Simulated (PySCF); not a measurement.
# MnOF₄ (-2): ligand-field states

Wanted: ligand-field states for MnOF₄ (-2).

Computed with PySCF 2.14.0 and routines of our own; the level stands in each step. Atoms count from 0.

## (1) The starting structure

6 atoms, charge -2, states of the metal's open shell are computed; geometry from: model start, shaken.

## (2) Geometry optimisation at PBE0-D3(BJ)/def2-TZVP

Job settings and geometry (Å):

```
{"job": {"xc": "PBE0", "basis": "def2-TZVP", "d3": "d3bj", "grid": 1, "maxiter": 45, "solvent": "water", "kind": "geom"}, "charge": -2, "metal": "Mn", "open_shell": "d3"}
Mn     0.000020     0.004480    -0.004110
O     -0.013360    -0.006820     1.615130
F      1.744010     0.020100    -0.314740
F     -1.752420     0.007350    -0.302000
F      0.001580     1.729150    -0.307800
F      0.010430    -1.763270    -0.314220
```

Run with:

```bash
OMP_NUM_THREADS=1 python lf_run.py task.json out
```

This one command runs all jobs of the session in turn.

Log:

```text
step   0  E = -1625.56771265  max force = 0.039009
step   1  E = -1625.57219830  max force = 0.015359
step   2  E = -1625.57557195  max force = 0.008656
step   3  E = -1625.57105219  max force = 0.015839
step   4  E = -1625.57553794  max force = 0.006940
step   5  E = -1625.57623429  max force = 0.003570
step   6  E = -1625.57619819  max force = 0.004013
step   7  E = -1625.57634578  max force = 0.002340
step   8  E = -1625.57635372  max force = 0.002263
step   9  E = -1625.57637973  max force = 0.000998
step  10  E = -1625.57638648  max force = 0.000244
optimisation converged
```

Run time: 6.1 min. Hardware: 1 thread of Intel Xeon at 2.70GHz, shared host; peak memory 1.3 GiB.

Step by step: (the energy doesn't fall at every step)

| step | energy from step 0 (eV) | largest force component (eV/Å) |
| --- | --- | --- |
| 0 | 0.0000 | 2.0059 |
| 1 | -0.1221 | 0.7898 |
| 2 | -0.2139 | 0.4451 |
| 3 | -0.0909 | 0.8145 |
| 4 | -0.2129 | 0.3569 |
| 5 | -0.2319 | 0.1836 |
| 6 | -0.2309 | 0.2064 |
| 7 | -0.2349 | 0.1203 |
| 8 | -0.2351 | 0.1164 |
| 9 | -0.2358 | 0.0513 |
| 10 | -0.2360 | 0.0125 |

Distances of close pairs at the start and the end, largest changes first:

| bond | before (Å) | after (Å) | change (Å) |
| --- | --- | --- | --- |
| Mn0–F4 | 1.751 | 1.838 | +0.087 |
| Mn0–F2 | 1.772 | 1.838 | +0.067 |
| Mn0–F3 | 1.778 | 1.839 | +0.061 |
| Mn0–F5 | 1.795 | 1.839 | +0.044 |
| Mn0–O1 | 1.619 | 1.655 | +0.035 |

The next job starts from the end point, and lists it.

| at the end point | value |
| --- | --- |
| point group (found at 0.08 Å tolerance) | C4v |
| rotational constants (GHz, main isotopes) | 2.861, 2.860, 2.038 |
| ⟨S²⟩ | 3.819 |

## (3) Ligand-field states: state-averaged CASSCF in water

Job settings and geometry (Å):

```
{"job": {"kind": "lf", "basis": {"metal": "x2c-TZVPall", "ligand": "x2c-SVPall"}, "nevpt": true, "solvent": "water"}, "charge": -2, "metal": "Mn", "open_shell": "d3"}
Mn     0.000000     0.000000     0.000000
O     -0.000000     0.000000     1.654573
F      1.806483    -0.000000    -0.342269
F     -1.806483    -0.000000    -0.342269
F     -0.000000     1.806483    -0.342269
F      0.000000    -1.806483    -0.342269
```

Method: state-averaged CASSCF of the metal d shell, SC-NEVPT2 on the averaged canonical orbitals, state-interaction spin-orbit coupling.

Log:

```text
basis functions 118, electrons 71, active (3e, 5o)
stage 1: DIIS on the effective Fock matrix, level shift 0.30
cycle   1  E = -1624.0039758474  dE = -1.624e+03  max|g| = 3.016e+00
cycle   2  E = -1627.4490569093  dE = -3.445e+00  max|g| = 1.925e+00
cycle   3  E = -1629.6582348862  dE = -2.209e+00  max|g| = 8.793e-01
cycle   4  E = -1628.4850383999  dE =  1.173e+00  max|g| = 1.433e+00
cycle   5  E = -1626.0109614278  dE =  2.474e+00  max|g| = 2.489e+00
cycle   6  E = -1623.9316649764  dE =  2.079e+00  max|g| = 3.047e+00
cycle   7  E = -1623.9552831859  dE = -2.362e-02  max|g| = 2.960e+00
cycle   8  E = -1624.4378829352  dE = -4.826e-01  max|g| = 2.742e+00
cycle   9  E = -1625.0208936369  dE = -5.830e-01  max|g| = 2.486e+00
cycle  10  E = -1625.3697839198  dE = -3.489e-01  max|g| = 2.306e+00
cycle  11  E = -1625.6155378870  dE = -2.458e-01  max|g| = 2.176e+00
cycle  12  E = -1626.3649229641  dE = -7.494e-01  max|g| = 2.726e+00
cycle  13  E = -1627.8799117372  dE = -1.515e+00  max|g| = 2.330e+00
cycle  14  E = -1629.7914326505  dE = -1.912e+00  max|g| = 5.105e-01
cycle  15  E = -1629.6646237413  dE =  1.268e-01  max|g| = 5.566e-01
stage 2: quasi-Newton rotations from the point of smallest gradient
cycle  18  E = -1629.9421081576  dE = -1.507e-01  max|g| = 2.154e-01
cycle  19  E = -1630.0297061964  dE = -8.760e-02  max|g| = 1.036e-01
cycle  20  E = -1630.0465609153  dE = -1.685e-02  max|g| = 1.182e-01
cycle  21  E = -1630.0525288904  dE = -5.968e-03  max|g| = 1.583e-02
cycle  22  E = -1630.0532144886  dE = -6.856e-04  max|g| = 6.880e-03
cycle  23  E = -1630.0533927038  dE = -1.782e-04  max|g| = 2.991e-03
cycle  24  E = -1630.0534068037  dE = -1.410e-05  max|g| = 7.508e-04
cycle  25  E = -1630.0534084138  dE = -1.610e-06  max|g| = 2.312e-04
cycle  26  E = -1630.0534085167  dE = -1.029e-07  max|g| = 6.843e-05
cycle  27  E = -1630.0534085232  dE = -6.442e-09  max|g| = 2.970e-05
cycle  28  E = -1630.0534085239  dE = -7.142e-10  max|g| = 4.321e-06
converged average energy = -1630.0534085239

 mult deg   label        CASSCF/cm-1   NEVPT2/cm-1
   4   1   4B1                 0.0           0.0
   2   2   2E              17520.4        7735.5
   4   2   4E              13297.4       12895.7
   2   1   2B1             18351.5       15895.3
   2   1   2A1             17974.5       16170.4
   2   1   2A2             18647.2       16807.5
   4   2   4E              20654.2       19718.3
   4   1   4B2             16914.2       21843.5
   2   1   2A1             27025.2       23318.9
   2   1   2B2             26333.9       23646.3
   2   2   2E              30069.1       26865.2
   4   1   4A2             24397.7       27189.3
   2   2   2E              29007.3       27942.1
   2   1   2B1             37811.9       31782.1
   2   2   2E              33352.8       33395.8
   2   2   2E              36879.6       34219.5
   2   1   2B2             34844.1       36049.5
   2   1   2A1             35151.1       37033.0
   2   1   2A2             35299.2       37507.4
   2   2   2E              44098.6       40738.8
   4   2   4E              37066.3       40951.8
   2   1   2B1             52183.5       41144.0
   4   1   4A2             40625.3       41477.5
   2   1   2A2             41977.6       42543.4
   2   1   2A2             42691.2       43540.7
   2   1   2B2             48241.1       46369.4
   2   2   2E              51632.4       50330.9
   2   1   2B2             57020.6       52740.2
   2   2   2E              49808.1       53613.3
   2   1   2A2             56490.7       53889.8
   2   1   2B2             72970.8       55837.7
   2   1   2B1             58756.3       57183.0
   2   2   2E              60299.9       58301.2
   2   1   2A1             56394.5       59049.1
   2   1   2B1             75566.0       68923.8
   2   1   2A1             79177.1       71588.4
   2   2   2E              84613.2       74062.7

spin-orbit levels / cm-1
      0.00  x2  4B1 1.00
      0.23  x2  4B1 1.00
   7579.39  x2  2E 1.00
   7880.36  x2  2E 1.00
  12841.20  x2  4E 0.99
  12906.17  x2  4E 0.99
  12909.02  x2  4E 1.00
  12933.68  x2  4E 1.00
  15903.76  x2  2B1 0.99
  16200.56  x2  2A1 0.97
  16796.53  x2  2A2 0.97
  19523.58  x2  4E 0.99
  19653.04  x2  4E 0.99
  19791.67  x2  4E 0.99
  19951.06  x2  4E 0.98
  21864.62  x2  4B2 0.99
  21903.21  x2  4B2 0.98
  23324.11  x2  2A1 0.99
  23680.65  x2  2B2 0.99
  26829.80  x2  2E 0.96 4A2 0.04
  26862.88  x2  2E 0.75 4A2 0.23
  27193.55  x2  4A2 0.66 2E 0.25 2E 0.09
  27229.25  x2  4A2 0.91 2E 0.04 2E 0.04
  27980.80  x2  2E 0.88 4A2 0.12
  28065.23  x2  2E 0.96 4A2 0.04
  31798.06  x2  2B1 0.99
  33404.40  x2  2E 1.00
  33420.60  x2  2E 1.00
  34213.03  x2  2E 1.00
  34229.48  x2  2E 0.99
```

Run time: 10 s. Hardware: 1 thread of Intel Xeon at 2.70GHz, shared host; peak memory 0.6 GiB.

Warnings kept with the result: strongly covalent, metal-shell active space is small for this complex.

In short:

| quantity | value |
| --- | --- |
| spin-orbit constant ζ | 321 cm⁻¹ |

Powder susceptibility:

| T (K) | χT (cm³ K/mol) | μ(eff) |
| --- | --- | --- |
| 2 | 1.804 | 3.80 |
| 5 | 1.806 | 3.80 |
| 10 | 1.806 | 3.80 |
| 20 | 1.807 | 3.80 |
| 30 | 1.808 | 3.80 |
| 50 | 1.809 | 3.80 |
| 75 | 1.811 | 3.81 |
| 100 | 1.813 | 3.81 |
| 150 | 1.816 | 3.81 |
| 200 | 1.819 | 3.81 |
| 250 | 1.823 | 3.82 |
| 300 | 1.826 | 3.82 |

Orbitals, density, ELF and potential are computed afterwards from the orbital file.

The spin density lies nearest to Mn0 85 %; O1 10 %.

## (4) Ligand-field states: state-averaged CASSCF (basis x2c-TZVPall) in water

Job settings and geometry (Å):

```
{"job": {"kind": "lf", "basis": "x2c-TZVPall", "nevpt": true, "solvent": "water"}, "charge": -2, "metal": "Mn", "open_shell": "d3"}
Mn     0.000000     0.000000     0.000000
O     -0.000000     0.000000     1.654573
F      1.806483    -0.000000    -0.342269
F     -1.806483    -0.000000    -0.342269
F     -0.000000     1.806483    -0.342269
F      0.000000    -1.806483    -0.342269
```

Method: state-averaged CASSCF of the metal d shell, SC-NEVPT2 on the averaged canonical orbitals, state-interaction spin-orbit coupling.

Log:

```text
basis functions 203, electrons 71, active (3e, 5o)
stage 1: DIIS on the effective Fock matrix, level shift 0.30
cycle   1  E = -1624.3640748102  dE = -1.624e+03  max|g| = 2.331e+00
cycle   2  E = -1628.1759838893  dE = -3.812e+00  max|g| = 1.696e+00
cycle   3  E = -1630.3144223882  dE = -2.138e+00  max|g| = 6.927e-01
cycle   4  E = -1629.3460909222  dE =  9.683e-01  max|g| = 1.197e+00
cycle   5  E = -1626.4744618951  dE =  2.872e+00  max|g| = 2.122e+00
cycle   6  E = -1624.6998742889  dE =  1.775e+00  max|g| = 2.725e+00
cycle   7  E = -1625.0911222561  dE = -3.912e-01  max|g| = 2.326e+00
cycle   8  E = -1625.9724445788  dE = -8.813e-01  max|g| = 2.236e+00
cycle   9  E = -1626.5894158412  dE = -6.170e-01  max|g| = 2.569e+00
cycle  10  E = -1626.9600241576  dE = -3.706e-01  max|g| = 2.666e+00
cycle  11  E = -1627.1939806686  dE = -2.340e-01  max|g| = 2.700e+00
cycle  12  E = -1627.6706566814  dE = -4.767e-01  max|g| = 2.682e+00
cycle  13  E = -1628.7078838922  dE = -1.037e+00  max|g| = 2.122e+00
cycle  14  E = -1630.4703005803  dE = -1.762e+00  max|g| = 3.168e-01
cycle  15  E = -1630.3576932481  dE =  1.126e-01  max|g| = 4.230e-01
stage 2: quasi-Newton rotations from the point of smallest gradient
cycle  18  E = -1630.5663856798  dE = -9.609e-02  max|g| = 1.928e-01
cycle  19  E = -1630.6332470572  dE = -6.686e-02  max|g| = 6.002e-02
cycle  20  E = -1630.6476944792  dE = -1.445e-02  max|g| = 7.099e-02
cycle  21  E = -1630.6520307414  dE = -4.336e-03  max|g| = 1.521e-02
cycle  22  E = -1630.6527614195  dE = -7.307e-04  max|g| = 5.707e-03
cycle  23  E = -1630.6529332796  dE = -1.719e-04  max|g| = 3.130e-03
cycle  24  E = -1630.6529515323  dE = -1.825e-05  max|g| = 1.090e-03
cycle  25  E = -1630.6529545778  dE = -3.045e-06  max|g| = 3.718e-04
cycle  26  E = -1630.6529548436  dE = -2.658e-07  max|g| = 1.413e-04
cycle  27  E = -1630.6529548776  dE = -3.405e-08  max|g| = 3.965e-05
cycle  28  E = -1630.6529548802  dE = -2.588e-09  max|g| = 1.027e-05
cycle  29  E = -1630.6529548804  dE = -2.142e-10  max|g| = 1.666e-06
converged average energy = -1630.6529548804

 mult deg   label        CASSCF/cm-1   NEVPT2/cm-1
   4   1   4B1                 0.0           0.0
   2   2   2E              17513.0        8061.6
   4   2   4E              13157.9       12583.1
   2   1   2B1             18401.3       15917.6
   2   1   2A1             18044.6       16184.4
   2   1   2A2             18721.6       16810.7
   4   2   4E              20529.6       19427.3
   4   1   4B2             16767.0       21292.8
   2   1   2A1             26947.4       23318.1
   2   1   2B2             26408.1       23592.1
   2   2   2E              29948.6       26641.4
   4   1   4A2             24166.6       26664.9
   2   2   2E              28931.3       27582.5
   2   1   2B1             37645.4       31349.3
   2   2   2E              33321.6       32996.2
   2   2   2E              36795.9       33927.3
   2   1   2B2             34707.2       35495.6
   2   1   2A1             35087.0       36539.8
   2   1   2A2             35213.2       36983.6
   4   2   4E              36924.0       40159.8
   2   2   2E              43960.8       40371.4
   4   1   4A2             40485.7       40722.7
   2   1   2B1             51992.7       41015.7
   2   1   2A2             41769.2       41988.3
   2   1   2A2             42504.1       42891.1
   2   1   2B2             48126.7       45548.6
   2   2   2E              51513.4       49563.3
   2   1   2B2             56898.3       52001.7
   2   2   2E              49654.3       52682.5
   2   1   2A2             56381.1       53152.5
   2   1   2B2             72630.7       55425.2
   2   1   2B1             58668.8       56370.7
   2   2   2E              60147.3       57467.8
   2   1   2A1             56105.5       58087.2
   2   1   2B1             75448.2       67956.5
   2   1   2A1             79126.2       70750.2
   2   2   2E              84480.2       72814.0

spin-orbit levels / cm-1
      0.00  x2  4B1 1.00
      0.38  x2  4B1 1.00
   7902.51  x2  2E 0.99
   8204.55  x2  2E 1.00
  12528.72  x2  4E 0.99
  12597.00  x2  4E 1.00
  12599.24  x2  4E 0.99
  12625.20  x2  4E 1.00
  15922.40  x2  2B1 0.99
  16210.20  x2  2A1 0.97
  16795.69  x2  2A2 0.96
  19226.41  x2  4E 0.99
  19359.02  x2  4E 0.99
  19502.36  x2  4E 0.99
  19670.09  x2  4E 0.98
  21317.17  x2  4B2 0.99
  21358.92  x2  4B2 0.98
  23317.77  x2  2A1 0.98
  23624.86  x2  2B2 0.99
  26502.16  x2  4A2 0.63 2E 0.32 2E 0.05
  26571.46  x2  2E 0.72 4A2 0.27
  26749.59  x2  4A2 0.69 2E 0.27
  26825.43  x2  2E 0.68 4A2 0.29
  27605.29  x2  2E 0.91 4A2 0.08
  27698.09  x2  2E 0.97
  31365.91  x2  2B1 0.99
  33005.78  x2  2E 1.00
  33020.21  x2  2E 1.00
  33918.26  x2  2E 0.99
  33935.06  x2  2E 0.98
```

It took 21 s on 1 thread of Intel Xeon at 2.70GHz, shared host; peak memory 0.71 GiB.

Warnings kept with the result: strongly covalent, metal-shell active space is small for this complex.

From this job:

| quantity | value |
| --- | --- |
| spin-orbit constant ζ | 321 cm⁻¹ |

Powder susceptibility:

| T (K) | χT (cm³ K/mol) | μ(eff) |
| --- | --- | --- |
| 2 | 1.799 | 3.79 |
| 20 | 1.805 | 3.80 |
| 100 | 1.811 | 3.81 |
| 300 | 1.825 | 3.82 |

## (5) Ligand-field states: state-averaged CASSCF (avg hs) in water

Job settings and geometry (Å):

```
{"job": {"kind": "lf", "basis": {"metal": "x2c-TZVPall", "ligand": "x2c-SVPall"}, "nevpt": true, "solvent": "water", "avg": "hs"}, "charge": -2, "metal": "Mn", "open_shell": "d3"}
Mn     0.000000     0.000000     0.000000
O     -0.000000     0.000000     1.654573
F      1.806483    -0.000000    -0.342269
F     -1.806483    -0.000000    -0.342269
F     -0.000000     1.806483    -0.342269
F      0.000000    -1.806483    -0.342269
```

With the program's defaults for keys left out, this is: state-averaged CASSCF of the metal d shell, SC-NEVPT2 on the averaged canonical orbitals, state-interaction spin-orbit coupling.

Log:

```text
basis functions 118, electrons 71, active (3e, 5o)
stage 1: DIIS on the effective Fock matrix, level shift 0.30
cycle   1  E = -1624.0479243982  dE = -1.624e+03  max|g| = 3.016e+00
cycle   2  E = -1627.5910763000  dE = -3.543e+00  max|g| = 1.901e+00
cycle   3  E = -1629.8074886073  dE = -2.216e+00  max|g| = 8.416e-01
cycle   4  E = -1628.8226286504  dE =  9.849e-01  max|g| = 1.238e+00
cycle   5  E = -1626.3163572398  dE =  2.506e+00  max|g| = 2.327e+00
cycle   6  E = -1624.3344215678  dE =  1.982e+00  max|g| = 2.903e+00
cycle   7  E = -1624.2673817256  dE =  6.704e-02  max|g| = 2.866e+00
cycle   8  E = -1624.6568134770  dE = -3.894e-01  max|g| = 2.668e+00
cycle   9  E = -1625.0125102716  dE = -3.557e-01  max|g| = 2.464e+00
cycle  10  E = -1625.2440660414  dE = -2.316e-01  max|g| = 2.313e+00
cycle  11  E = -1625.5255557153  dE = -2.815e-01  max|g| = 2.099e+00
cycle  12  E = -1626.1319932842  dE = -6.064e-01  max|g| = 2.381e+00
cycle  13  E = -1627.0104542039  dE = -8.785e-01  max|g| = 2.547e+00
cycle  14  E = -1629.9286176357  dE = -2.918e+00  max|g| = 2.734e-01
cycle  15  E = -1629.8187303266  dE =  1.099e-01  max|g| = 5.328e-01
stage 2: quasi-Newton rotations from the point of smallest gradient
cycle  17  E = -1630.0591932677  dE = -1.306e-01  max|g| = 1.890e-01
cycle  18  E = -1630.0804905696  dE = -2.130e-02  max|g| = 1.887e-01
cycle  19  E = -1630.1099463148  dE = -2.946e-02  max|g| = 8.187e-02
cycle  20  E = -1630.1159827368  dE = -6.036e-03  max|g| = 4.376e-02
cycle  21  E = -1630.1187128753  dE = -2.730e-03  max|g| = 2.238e-02
cycle  22  E = -1630.1199788892  dE = -1.266e-03  max|g| = 1.713e-02
cycle  23  E = -1630.1204140523  dE = -4.352e-04  max|g| = 7.568e-03
cycle  24  E = -1630.1204808912  dE = -6.684e-05  max|g| = 1.383e-03
cycle  25  E = -1630.1204857590  dE = -4.868e-06  max|g| = 7.669e-04
cycle  26  E = -1630.1204863614  dE = -6.025e-07  max|g| = 2.483e-04
cycle  27  E = -1630.1204864263  dE = -6.489e-08  max|g| = 4.897e-05
cycle  28  E = -1630.1204864326  dE = -6.275e-09  max|g| = 1.482e-05
cycle  29  E = -1630.1204864332  dE = -5.805e-10  max|g| = 4.624e-06
converged average energy = -1630.1204864332

 mult deg   label        CASSCF/cm-1   NEVPT2/cm-1
   4   1   4B1                 0.0           0.0
   2   2   2E              17931.2        8772.6
   4   2   4E              13487.9       13376.2
   2   1   2B1             18916.8       16266.5
   2   1   2A1             18616.2       16582.8
   2   1   2A2             19285.6       17226.4
   4   2   4E              21022.5       20620.0
   4   1   4B2             16991.5       21531.8
   2   1   2B2             27216.8       24205.8
   2   1   2A1             27508.6       25030.8
   2   2   2E              30589.8       27549.2
   4   1   4A2             24624.2       28388.1
   2   2   2E              29550.8       28413.6
   2   1   2B1             38384.9       32215.5
   2   2   2E              34231.4       34240.4
   2   2   2E              37657.5       35091.4
   2   1   2B2             35436.9       36241.6
   2   1   2A1             35897.8       37284.2
   2   1   2A2             36013.5       37723.3
   4   2   4E              37820.7       41469.7
   2   2   2E              44916.3       41635.4
   4   1   4A2             41446.1       42128.1
   2   1   2B1             53164.2       43028.5
   2   1   2A2             42597.2       43922.3
   2   1   2A2             43265.7       44497.0
   2   1   2B2             49786.2       47150.6
   2   2   2E              52779.1       51005.9
   2   1   2B2             58245.2       53580.5
   2   2   2E              50805.3       54005.7
   2   1   2A2             57620.2       54749.3
   2   1   2B1             60274.9       57798.2
   2   1   2B2             74084.1       57832.3
   2   2   2E              61626.2       59003.5
   2   1   2A1             57211.1       60113.6
   2   1   2B1             77468.5       69874.0
   2   1   2A1             81103.4       72681.9
   2   2   2E              86922.8       74608.8

spin-orbit levels / cm-1
      0.00  x2  4B1 1.00
      0.32  x2  4B1 1.00
   8610.00  x2  2E 0.99
   8915.86  x2  2E 1.00
  13309.00  x2  4E 0.99
  13386.80  x2  4E 1.00
  13395.06  x2  4E 0.99
  13423.94  x2  4E 1.00
  16273.53  x2  2B1 0.99
  16613.10  x2  2A1 0.97
  17219.54  x2  2A2 0.97
  20387.41  x2  4E 0.97
  20529.96  x2  4E 0.97
  20681.20  x2  4E 0.96 4B2 0.04
  20870.32  x2  4E 0.99
  21574.89  x2  4B2 0.96 4E 0.04
  21629.27  x2  4B2 0.94 4E 0.05
  24243.26  x2  2B2 0.99
  25026.53  x2  2A1 0.98
  27519.39  x2  2E 0.99
  27594.87  x2  2E 0.94 4A2 0.05
  28123.84  x2  2E 0.56 4A2 0.39 2E 0.05
  28312.96  x2  4A2 0.56 2E 0.43
  28651.10  x2  2E 0.56 4A2 0.42
  28673.58  x2  4A2 0.57 2E 0.43
  32232.97  x2  2B1 0.99
  34247.66  x2  2E 1.00
  34264.62  x2  2E 1.00
  35076.97  x2  2E 0.99
  35100.35  x2  2E 0.98
```

Wall time 8.3 s (1 thread of Intel Xeon at 2.70GHz, shared host); peak memory 0.6 GiB.

Warnings kept with the result: strongly covalent, metal-shell active space is small for this complex.

From this job:

| quantity | value |
| --- | --- |
| spin-orbit constant ζ | 330 cm⁻¹ |

Powder susceptibility:

| T (K) | χT (cm³ K/mol) | μ(eff) |
| --- | --- | --- |
| 2 | 1.802 | 3.80 |
| 20 | 1.806 | 3.80 |
| 100 | 1.811 | 3.81 |
| 300 | 1.825 | 3.82 |

## (6) Ligand field across the series

From the NEVPT2 states (cm⁻¹; the spread is that of the fitted one-electron ligand-field levels):

| step | setting | ground state | next state | orbital spread | Racah B | ζ | μ(eff), 300 K |
| --- | --- | --- | --- | --- | --- | --- | --- |
| 3 | as given | 4B1 | 2E at 7736 | 26077 | 990 | 321 | 3.82 |
| 4 | basis x2c-TZVPall | 4B1 | 2E at 8062 | 25589 | 976 | 321 | 3.82 |
| 5 | avg hs | 4B1 | 2E at 8773 | 26352 | 999 | 330 | 3.82 |

## (7) Summary of results

| quantity | value |
| --- | --- |
| point group | C4v |
| rotational constants (main isotopes) | 2.86, 2.86, 2.04 GHz |
| spin-orbit constant ζ (step 3, state-averaged CASSCF in water) | 321 cm⁻¹ |
| ground multiplicity, μ(eff) at 300 K (step 3, 5 donors at 1.65 to 1.84 Å) | 4, 3.82 μB |
| ground multiplicity, μ(eff) at 300 K (step 4, 5 donors at 1.65 to 1.84 Å) | 4, 3.82 μB |
| ground multiplicity, μ(eff) at 300 K (step 5, 5 donors at 1.65 to 1.84 Å) | 4, 3.82 μB |

**Reading.** Over 10 steps the energy fell by 0.236 eV; of the close pairs, Mn0–F4 changed most, 1.751 to 1.838 Å. No frequency check was run at this level, so the end point may be a saddle. In step 3, χT goes from 1.80 at 2 K to 1.83 cm³ K/mol at 300 K: nearly flat, so one level governs the whole range. The bonding is strongly covalent, and an active space of the metal's shell alone is small for it, so these values are rough.
